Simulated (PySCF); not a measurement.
**CHBClF₃O₂: core binding energies at several levels of theory**

Aim: compute the core binding energies of CHBClF₃O₂ (`OB(Cl)OC(F)(F)F`) at several levels, and see how far they spread and what each costs.

Programs: PySCF 2.14.0, with density-fitted response routines of our own. Each step states its level of theory. These are calculated values for one molecule in the gas phase, unless marked as measured. Atoms count from 0, in the outputs and in this text.

### 1 Starting geometry

9 atoms, charge 0, multiplicity 1; geometry from: GFN2-xTB. The atoms were then displaced at random by about 0.01 Å, so the start is not that level's minimum.

Bonds of the start (Å): O0–B1 1.34, B1–Cl2 1.70, B1–O3 1.35, O3–C4 1.36, C4–F5 1.33, C4–F6 1.32, C4–F7 1.33, O0–H8 0.93.

### 2 Optimising the geometry at PBE0-D3(BJ)/def2-SVP

The job: settings as JSON, then the geometry in Å.

```
{"job": {"xc": "PBE0", "basis": "def2-SVP", "d3": "d3bj", "grid": 1, "shake": 0.01, "kind": "geom"}, "charge": 0, "multiplicity": 1}
O      1.290330    -0.520070    -0.601820
B      1.049360     0.248870     0.464240
Cl     2.258330     1.000950     1.401990
O     -0.205000     0.483460     0.904040
C     -1.317300    -0.016600     0.303250
F     -1.342750    -1.341760     0.279930
F     -2.394800     0.376810     0.966010
F     -1.438840     0.404350    -0.956820
H      2.158490    -0.653160    -0.901150
```

Run with:

```console
$ OMP_NUM_THREADS=1 python probes_run.py task.json out
```

The driver reads the jobs from task.json and runs them one after another.

What it wrote:

```text
step   0  E = -972.70981930  max force = 0.042207
step   1  E = -972.71269749  max force = 0.015403
step   2  E = -972.71401890  max force = 0.010376
step   3  E = -972.71459487  max force = 0.003525
step   4  E = -972.71469897  max force = 0.001679
step   5  E = -972.71475271  max force = 0.001180
step   6  E = -972.71477144  max force = 0.000940
step   7  E = -972.71478279  max force = 0.000618
step   8  E = -972.71478946  max force = 0.000320
optimisation converged
```

Wall time 55 s (1 thread of Arm Neoverse V1, shared host); peak memory 0.52 GiB.

Step by step:

```csv
step,energy from step 0 (eV),largest force component (eV/Å)
0,0.0000,2.1704
1,-0.0783,0.7921
2,-0.1143,0.5336
3,-0.1299,0.1813
4,-0.1328,0.0863
5,-0.1342,0.0607
6,-0.1348,0.0483
7,-0.1351,0.0318
8,-0.1352,0.0165
```

Close pairs (by a distance rule), those that changed most:

```csv
bond,before (Å),after (Å),change (Å)
B1–Cl2,1.705,1.760,+0.056
O0–H8,0.928,0.962,+0.035
B1–O3,1.350,1.373,+0.023
O3–C4,1.359,1.349,-0.010
C4–F7,1.334,1.327,-0.007
C4–F6,1.325,1.321,-0.004
C4–F5,1.326,1.329,+0.003
O0–B1,1.336,1.339,+0.003
```

The next job starts from the end point, and lists it.

```csv
at the end point,value
"rotational constants (GHz, main isotopes)","3.487, 0.980, 0.883"
dipole moment (D),2.45
```

### 3 X-ray photoelectron lines: SCAN, X2C

The job: settings as JSON, then the geometry in Å.

```
{"job": {"kind": "xps"}, "charge": 0, "multiplicity": 1}
O      1.330100    -0.493414    -0.545961
B      1.026844     0.185229     0.567814
Cl     2.250547     0.785582     1.682011
O     -0.278412     0.452441     0.899893
C     -1.340665     0.036702     0.179202
F     -1.385191    -1.288423     0.092439
F     -2.440959     0.452343     0.780592
F     -1.323261     0.531074    -1.052571
H      2.274901    -0.621968    -0.676911
```

With the program's defaults for keys left out, this is: delta-SCF UKS SCAN, pcX-2 on the ionised atom, pcseg-1 elsewhere, spin-free X2C.

What it wrote:

```text
ground state, core basis on atom 0 (O), 152 functions
  cycle   1  E = -975.13219226  |g| = 1.18e+00
  cycle   2  E = -974.69928633  |g| = 1.98e+00
  cycle   3  E = -975.35830659  |g| = 1.92e-01
  cycle   4  E = -975.36445281  |g| = 9.25e-02
  cycle   5  E = -975.36588609  |g| = 1.71e-02
  cycle   6  E = -975.36593878  |g| = 6.53e-03
  cycle   7  E = -975.36594625  |g| = 4.26e-03
  cycle   8  E = -975.36594879  |g| = 7.59e-04
  cycle   9  E = -975.36594761  |g| = 1.97e-04
  E(ground) = -975.36855942 Eh
hole in O 1s of atom 0
  cycle   1  E = -954.70255963  |g| = 2.22e+00
  cycle   2  E = -954.12498997  |g| = 2.22e+00
  cycle   3  E = -955.38896833  |g| = 5.01e-01
  cycle   4  E = -955.44074934  |g| = 3.49e-01
  cycle   5  E = -955.50095620  |g| = 6.33e-02
  cycle   6  E = -955.50212500  |g| = 3.13e-02
  cycle   7  E = -955.50251485  |g| = 1.05e-02
  cycle   8  E = -955.50256570  |g| = 2.84e-03
  cycle   9  E = -955.50256864  |g| = 1.29e-03
  cycle  10  E = -955.50256986  |g| = 5.96e-04
  cycle  11  E = -955.50256980  |g| = 2.37e-04
  E(ion) = -955.50570144 Eh   <S^2> = 0.7610   hole on atom = 1.000   binding energy = 540.496 eV
ground state, core basis on atom 1 (B), 152 functions
  cycle   1  E = -975.33624177  |g| = 9.39e-02
  cycle   2  E = -975.33376552  |g| = 1.42e-01
  cycle   3  E = -975.33758052  |g| = 1.62e-02
  cycle   4  E = -975.33759810  |g| = 1.21e-02
  cycle   5  E = -975.33763055  |g| = 1.29e-03
  cycle   6  E = -975.33763145  |g| = 5.35e-04
  cycle   7  E = -975.33763138  |g| = 8.44e-05
  E(ground) = -975.34430980 Eh
hole in B 1s of atom 1
  cycle   1  E = -967.60400320  |g| = 1.18e+00
  cycle   2  E = -965.87538453  |g| = 2.11e+00
  cycle   3  E = -967.87295867  |g| = 5.47e-01
  cycle   4  E = -967.96617191  |g| = 2.83e-01
  cycle   5  E = -967.98811369  |g| = 1.33e-01
  cycle   6  E = -967.99430814  |g| = 3.78e-02
  cycle   7  E = -967.99475378  |g| = 1.96e-02
  cycle   8  E = -967.99490749  |g| = 8.11e-03
  cycle   9  E = -967.99492897  |g| = 4.60e-03
  cycle  10  E = -967.99494132  |g| = 1.56e-03
  cycle  11  E = -967.99494392  |g| = 1.16e-03
  cycle  12  E = -967.99494382  |g| = 4.02e-04
  E(ion) = -967.99916236 Eh   <S^2> = 0.7768   hole on atom = 1.000   binding energy = 199.872 eV
ground state, core basis on atom 2 (Cl), 163 functions
  cycle   1  E = -975.52257049  |g| = 4.86e-01
  cycle   2  E = -975.52272658  |g| = 4.76e-02
  cycle   3  E = -975.52265024  |g| = 4.04e-02
  cycle   4  E = -975.52284916  |g| = 1.39e-02
  cycle   5  E = -975.52288713  |g| = 2.34e-03
  cycle   6  E = -975.52288664  |g| = 3.84e-04
  E(ground) = -975.51143608 Eh
hole in Cl 1s of atom 2
  cycle   1  E = -870.30219273  |g| = 5.47e+00
  cycle   2  E = -870.89768479  |g| = 2.10e+00
  cycle   3  E = -871.29483760  |g| = 7.77e-01
  cycle   4  E = -871.45225659  |g| = 4.50e-01
  cycle   5  E = -871.52255079  |g| = 1.32e-01
  cycle   6  E = -871.52810860  |g| = 5.36e-02
  cycle   7  E = -871.52898661  |g| = 2.39e-02
  cycle   8  E = -871.52916516  |g| = 8.20e-03
  cycle   9  E = -871.52918950  |g| = 1.70e-03
  cycle  10  E = -871.52919052  |g| = 6.96e-04
  cycle  11  E = -871.52919198  |g| = 1.84e-04
  E(ion) = -871.52691990 Eh   <S^2> = 0.7520   hole on atom = 1.000   binding energy = 2829.563 eV
hole in Cl 2p of atom 2
  cycle   1  E = -967.43814330  |g| = 1.70e+00
  cycle   2  E = -967.52727004  |g| = 1.20e+00
  cycle   3  E = -967.83014812  |g| = 3.75e-01
  cycle   4  E = -967.87502891  |g| = 1.77e-01
  cycle   5  E = -967.88544366  |g| = 4.56e-02
  cycle   6  E = -967.88602393  |g| = 2.57e-02
  cycle   7  E = -967.88625032  |g| = 7.82e-03
  cycle   8  E = -967.88627009  |g| = 1.92e-03
  cycle   9  E = -967.88627235  |g| = 6.36e-04
  cycle  10  E = -967.88627125  |g| = 2.06e-04
  E(ion) = -967.88386421 Eh   <S^2> = 0.7515   hole on atom = 1.001   binding energy = 207.557 eV
  2p3/2 = 206.970 eV   2p1/2 = 208.624 eV
ground state, core basis on atom 3 (O), 152 functions
  cycle   1  E = -975.36713002  |g| = 1.01e-01
  cycle   2  E = -975.36647947  |g| = 7.79e-02
  cycle   3  E = -975.36700981  |g| = 5.53e-02
  cycle   4  E = -975.36750268  |g| = 7.09e-03
  cycle   5  E = -975.36751563  |g| = 1.98e-03
  cycle   6  E = -975.36751583  |g| = 3.70e-04
  E(ground) = -975.37048784 Eh
hole in O 1s of atom 3
  cycle   1  E = -954.68770637  |g| = 2.23e+00
  cycle   2  E = -954.00889667  |g| = 2.34e+00
  cycle   3  E = -955.35173552  |g| = 6.35e-01
  cycle   4  E = -955.44279060  |g| = 3.90e-01
  cycle   5  E = -955.49389678  |g| = 5.73e-02
  cycle   6  E = -955.49452076  |g| = 3.58e-02
  cycle   7  E = -955.49508769  |g| = 8.16e-03
  cycle   8  E = -955.49511005  |g| = 2.84e-03
  cycle   9  E = -955.49511299  |g| = 1.47e-03
  cycle  10  E = -955.49511525  |g| = 2.95e-04
  E(ion) = -955.49974430 Eh   <S^2> = 0.7613   hole on atom = 1.000   binding energy = 540.710 eV
ground state, core basis on atom 4 (C), 152 functions
  cycle   1  E = -975.35080686  |g| = 1.05e-01
  cycle   2  E = -975.34825678  |g| = 1.49e-01
  cycle   3  E = -975.35205026  |g| = 2.08e-02
  cycle   4  E = -975.35209472  |g| = 1.42e-02
  cycle   5  E = -975.35213049  |g| = 1.13e-03
  cycle   6  E = -975.35213082  |g| = 3.32e-04
  E(ground) = -975.35602588 Eh
hole in C 1s of atom 4
  cycle   1  E = -963.79143175  |g| = 1.50e+00
  cycle   2  E = -953.21036365  |g| = 4.33e+00
  cycle   3  E = -964.03157334  |g| = 7.41e-01
  cycle   4  E = -964.21680943  |g| = 5.39e-01
  cycle   5  E = -964.30403744  |g| = 1.22e-01
  cycle   6  E = -964.30884549  |g| = 3.91e-02
  cycle   7  E = -964.30921674  |g| = 2.34e-02
  cycle   8  E = -964.30942906  |g| = 4.38e-03
  cycle   9  E = -964.30943951  |g| = 1.86e-03
  cycle  10  E = -964.30944100  |g| = 1.75e-03
  cycle  11  E = -964.30944273  |g| = 5.12e-04
  cycle  12  E = -964.30944366  |g| = 1.15e-04
  E(ion) = -964.31669831 Eh   <S^2> = 0.7719   hole on atom = 1.000   binding energy = 300.395 eV
ground state, core basis on atom 5 (F), 152 functions
  cycle   1  E = -975.38109707  |g| = 1.20e-01
  cycle   2  E = -975.38061154  |g| = 7.35e-02
  cycle   3  E = -975.38076619  |g| = 6.54e-02
  cycle   4  E = -975.38135832  |g| = 3.10e-03
  cycle   5  E = -975.38135964  |g| = 1.43e-03
  cycle   6  E = -975.38136114  |g| = 1.95e-04
  E(ground) = -975.38837084 Eh
hole in F 1s of atom 5
  cycle   1  E = -948.97275009  |g| = 2.58e+00
  cycle   2  E = -947.15171513  |g| = 2.65e+00
  cycle   3  E = -949.34246080  |g| = 9.96e-01
  cycle   4  E = -949.81402085  |g| = 3.42e-01
  cycle   5  E = -949.83311184  |g| = 2.23e-01
  cycle   6  E = -949.84860074  |g| = 5.31e-02
  cycle   7  E = -949.84949302  |g| = 1.59e-02
  cycle   8  E = -949.84957664  |g| = 5.47e-03
  cycle   9  E = -949.84958703  |g| = 1.48e-03
  cycle  10  E = -949.84958688  |g| = 6.69e-04
  cycle  11  E = -949.84958697  |g| = 2.12e-04
  E(ion) = -949.86445584 Eh   <S^2> = 0.7570   hole on atom = 1.000   binding energy = 694.541 eV
```

It took 40 s on 1 thread of Arm Neoverse V1, shared host; peak memory 0.56 GiB.

Binding energies by hole, beside the orbital energy of the ground state; the difference holds orbital relaxation and, for a density functional, its self-interaction error:

```csv
hole,stands for,environment,ΔSCF (eV; 2p as the shell's mean),−ε (eV),⟨S²⟩
O1s on O0,O0,"oxygen bonded to B, H",540.50,518.3,0.761
B1s on B1,B1,"boron bonded to Cl, 2 O",199.87,183.5,0.777
Cl1s on Cl2,Cl2,chlorine bonded to B,2829.56,2764.1,0.752
Cl2p on Cl2,Cl2,chlorine bonded to B,207.52,194.0,0.752
O1s on O3,O3,"oxygen bonded to C, B",540.71,518.7,0.761
C1s on C4,C4,CF3 carbon,300.40,282.2,0.772
F1s on F5,"F5, F6, F7",fluorine of an OCF3 group,694.54,668.2,0.757
```

Each hole run stands for the others of its class of like atoms.

With the spin-orbit splitting: Cl2 2p3/2 206.97, 2p1/2 208.62 eV. The table gives each 2p level as the mean over the whole 2p shell (two parts 2p3/2, one part 2p1/2), which differs a little from the single hole in the log.

### 4 Core holes by ΔSCF: B3LYP, X2C

The job, as its differences from that of step 3:

```diff
@@ -1,2 +1,2 @@
-{"job": {"kind": "xps"}, "charge": 0, "multiplicity": 1}
+{"job": {"kind": "xps", "xc": "B3LYP"}, "charge": 0, "multiplicity": 1}
 O      1.330100    -0.493414    -0.545961
```

With the program's defaults for keys left out, this is: delta-SCF UKS B3LYP, pcX-2 on the ionised atom, pcseg-1 elsewhere, spin-free X2C.

What it wrote:

```text
ground state, core basis on atom 0 (O), 152 functions
  cycle   1  E = -975.22245502  |g| = 1.21e+00
  cycle   2  E = -974.90751768  |g| = 1.85e+00
  cycle   3  E = -975.47342355  |g| = 1.27e-01
  cycle   4  E = -975.47575764  |g| = 7.59e-02
  cycle   5  E = -975.47672060  |g| = 1.21e-02
  cycle   6  E = -975.47675163  |g| = 3.51e-03
  cycle   7  E = -975.47675121  |g| = 1.07e-03
  cycle   8  E = -975.47675169  |g| = 3.01e-04
  E(ground) = -975.47604973 Eh
hole in O 1s of atom 0
  cycle   1  E = -954.82706951  |g| = 2.23e+00
  cycle   2  E = -954.50105564  |g| = 2.12e+00
  cycle   3  E = -955.56936151  |g| = 3.68e-01
  cycle   4  E = -955.59629540  |g| = 2.34e-01
  cycle   5  E = -955.62204206  |g| = 3.53e-02
  cycle   6  E = -955.62235077  |g| = 1.79e-02
  cycle   7  E = -955.62249557  |g| = 3.29e-03
  cycle   8  E = -955.62250029  |g| = 9.78e-04
  cycle   9  E = -955.62250127  |g| = 4.67e-04
  E(ion) = -955.62175982 Eh   <S^2> = 0.7563   hole on atom = 1.000   binding energy = 540.263 eV
ground state, core basis on atom 1 (B), 152 functions
  cycle   1  E = -975.45034091  |g| = 5.32e-02
  cycle   2  E = -975.44993730  |g| = 6.44e-02
  cycle   3  E = -975.45071772  |g| = 1.10e-02
  cycle   4  E = -975.45073150  |g| = 5.84e-03
  cycle   5  E = -975.45074106  |g| = 5.89e-04
  cycle   6  E = -975.45073789  |g| = 1.99e-04
  E(ground) = -975.45010877 Eh
hole in B 1s of atom 1
  cycle   1  E = -967.69981560  |g| = 1.18e+00
  cycle   2  E = -966.85477965  |g| = 1.72e+00
  cycle   3  E = -968.02102235  |g| = 3.65e-01
  cycle   4  E = -968.08433712  |g| = 1.37e-01
  cycle   5  E = -968.09340029  |g| = 7.24e-02
  cycle   6  E = -968.09540379  |g| = 1.26e-02
  cycle   7  E = -968.09546296  |g| = 5.47e-03
  cycle   8  E = -968.09547293  |g| = 2.56e-03
  cycle   9  E = -968.09547752  |g| = 8.48e-04
  cycle  10  E = -968.09547784  |g| = 3.86e-04
  E(ion) = -968.09483598 Eh   <S^2> = 0.7610   hole on atom = 1.000   binding energy = 200.147 eV
ground state, core basis on atom 2 (Cl), 163 functions
  cycle   1  E = -975.63306629  |g| = 2.64e-01
  cycle   2  E = -975.63319904  |g| = 4.31e-02
  cycle   3  E = -975.63319162  |g| = 3.22e-02
  cycle   4  E = -975.63335414  |g| = 1.02e-02
  cycle   5  E = -975.63337142  |g| = 1.79e-03
  cycle   6  E = -975.63337002  |g| = 2.95e-04
  E(ground) = -975.63263196 Eh
hole in Cl 1s of atom 2
  cycle   1  E = -870.50511059  |g| = 5.52e+00
  cycle   2  E = -871.17413350  |g| = 2.05e+00
  cycle   3  E = -871.60417796  |g| = 6.22e-01
  cycle   4  E = -871.69274946  |g| = 3.42e-01
  cycle   5  E = -871.73424614  |g| = 8.81e-02
  cycle   6  E = -871.73689266  |g| = 2.30e-02
  cycle   7  E = -871.73707248  |g| = 7.84e-03
  cycle   8  E = -871.73709171  |g| = 2.32e-03
  cycle   9  E = -871.73709365  |g| = 2.90e-04
  E(ion) = -871.73638200 Eh   <S^2> = 0.7511   hole on atom = 1.000   binding energy = 2827.161 eV
hole in Cl 2p of atom 2
  cycle   1  E = -967.57088732  |g| = 1.66e+00
  cycle   2  E = -967.72555601  |g| = 1.13e+00
  cycle   3  E = -967.99416914  |g| = 2.48e-01
  cycle   4  E = -968.01052458  |g| = 1.38e-01
  cycle   5  E = -968.01720046  |g| = 2.53e-02
  cycle   6  E = -968.01742005  |g| = 9.18e-03
  cycle   7  E = -968.01745003  |g| = 2.28e-03
  cycle   8  E = -968.01745206  |g| = 4.62e-04
  E(ion) = -968.01669556 Eh   <S^2> = 0.7518   hole on atom = 1.001   binding energy = 207.240 eV
  2p3/2 = 206.594 eV   2p1/2 = 208.244 eV
ground state, core basis on atom 3 (O), 152 functions
  cycle   1  E = -975.47736630  |g| = 6.85e-02
  cycle   2  E = -975.47720634  |g| = 4.37e-02
  cycle   3  E = -975.47734741  |g| = 3.31e-02
  cycle   4  E = -975.47752047  |g| = 3.33e-03
  cycle   5  E = -975.47752279  |g| = 8.73e-04
  cycle   6  E = -975.47752164  |g| = 1.64e-04
  E(ground) = -975.47713594 Eh
hole in O 1s of atom 3
  cycle   1  E = -954.81473555  |g| = 2.24e+00
  cycle   2  E = -954.35100831  |g| = 2.24e+00
  cycle   3  E = -955.53936716  |g| = 4.77e-01
  cycle   4  E = -955.58465795  |g| = 3.03e-01
  cycle   5  E = -955.61563431  |g| = 3.68e-02
  cycle   6  E = -955.61597079  |g| = 1.78e-02
  cycle   7  E = -955.61610665  |g| = 4.11e-03
  cycle   8  E = -955.61611326  |g| = 1.09e-03
  cycle   9  E = -955.61611319  |g| = 5.45e-04
  cycle  10  E = -955.61611287  |g| = 1.02e-04
  E(ion) = -955.61575996 Eh   <S^2> = 0.7563   hole on atom = 1.000   binding energy = 540.456 eV
ground state, core basis on atom 4 (C), 152 functions
  cycle   1  E = -975.46107012  |g| = 8.21e-02
  cycle   2  E = -975.46005743  |g| = 1.06e-01
  cycle   3  E = -975.46192102  |g| = 1.22e-02
  cycle   4  E = -975.46193572  |g| = 8.59e-03
  cycle   5  E = -975.46194804  |g| = 1.08e-03
  cycle   6  E = -975.46194971  |g| = 1.09e-04
  E(ground) = -975.46158089 Eh
hole in C 1s of atom 4
  cycle   1  E = -963.90338566  |g| = 1.51e+00
  cycle   2  E = -954.82334493  |g| = 4.02e+00
  cycle   3  E = -964.17301663  |g| = 6.75e-01
  cycle   4  E = -964.36216041  |g| = 4.21e-01
  cycle   5  E = -964.41487336  |g| = 1.21e-01
  cycle   6  E = -964.41904154  |g| = 4.41e-02
  cycle   7  E = -964.41967561  |g| = 1.47e-02
  cycle   8  E = -964.41975740  |g| = 2.98e-03
  cycle   9  E = -964.41976152  |g| = 9.93e-04
  cycle  10  E = -964.41976196  |g| = 8.05e-04
  cycle  11  E = -964.41976295  |g| = 2.10e-04
  E(ion) = -964.41946895 Eh   <S^2> = 0.7614   hole on atom = 1.000   binding energy = 300.471 eV
ground state, core basis on atom 5 (F), 152 functions
  cycle   1  E = -975.49843890  |g| = 8.49e-02
  cycle   2  E = -975.49821751  |g| = 5.47e-02
  cycle   3  E = -975.49843015  |g| = 3.77e-02
  cycle   4  E = -975.49862496  |g| = 2.26e-03
  cycle   5  E = -975.49862589  |g| = 9.75e-04
  cycle   6  E = -975.49862563  |g| = 1.26e-04
  E(ground) = -975.49773193 Eh
hole in F 1s of atom 5
  cycle   1  E = -949.10228767  |g| = 2.60e+00
  cycle   2  E = -948.92948550  |g| = 2.22e+00
  cycle   3  E = -949.90145109  |g| = 5.04e-01
  cycle   4  E = -949.94517822  |g| = 3.50e-01
  cycle   5  E = -949.98555081  |g| = 3.29e-02
  cycle   6  E = -949.98581347  |g| = 1.86e-02
  cycle   7  E = -949.98594588  |g| = 4.61e-03
  cycle   8  E = -949.98595328  |g| = 1.11e-03
  cycle   9  E = -949.98595460  |g| = 4.34e-04
  E(ion) = -949.98532088 Eh   <S^2> = 0.7548   hole on atom = 1.000   binding energy = 694.228 eV
```

It took 61 s on 1 thread of Arm Neoverse V1, shared host; peak memory 0.61 GiB.

Binding energies by hole, beside the orbital energy of the ground state; the difference holds orbital relaxation and, for a density functional, its self-interaction error:

```csv
hole,stands for,environment,ΔSCF (eV; 2p as the shell's mean),−ε (eV),⟨S²⟩
O1s on O0,O0,"oxygen bonded to B, H",540.26,522.5,0.756
B1s on B1,B1,"boron bonded to Cl, 2 O",200.15,187.2,0.761
Cl1s on Cl2,Cl2,chlorine bonded to B,2827.16,2772.6,0.751
Cl2p on Cl2,Cl2,chlorine bonded to B,207.14,196.7,0.752
O1s on O3,O3,"oxygen bonded to C, B",540.46,522.9,0.756
C1s on C4,C4,CF3 carbon,300.47,285.6,0.761
F1s on F5,"F5, F6, F7",fluorine of an OCF3 group,694.23,673.6,0.755
```

Each hole run stands for the others of its class of like atoms.

With the spin-orbit splitting: Cl2 2p3/2 206.59, 2p1/2 208.24 eV. The table gives each 2p level as the mean over the whole 2p shell (two parts 2p3/2, one part 2p1/2), which differs a little from the single hole in the log.

[end of part 1 of 4]
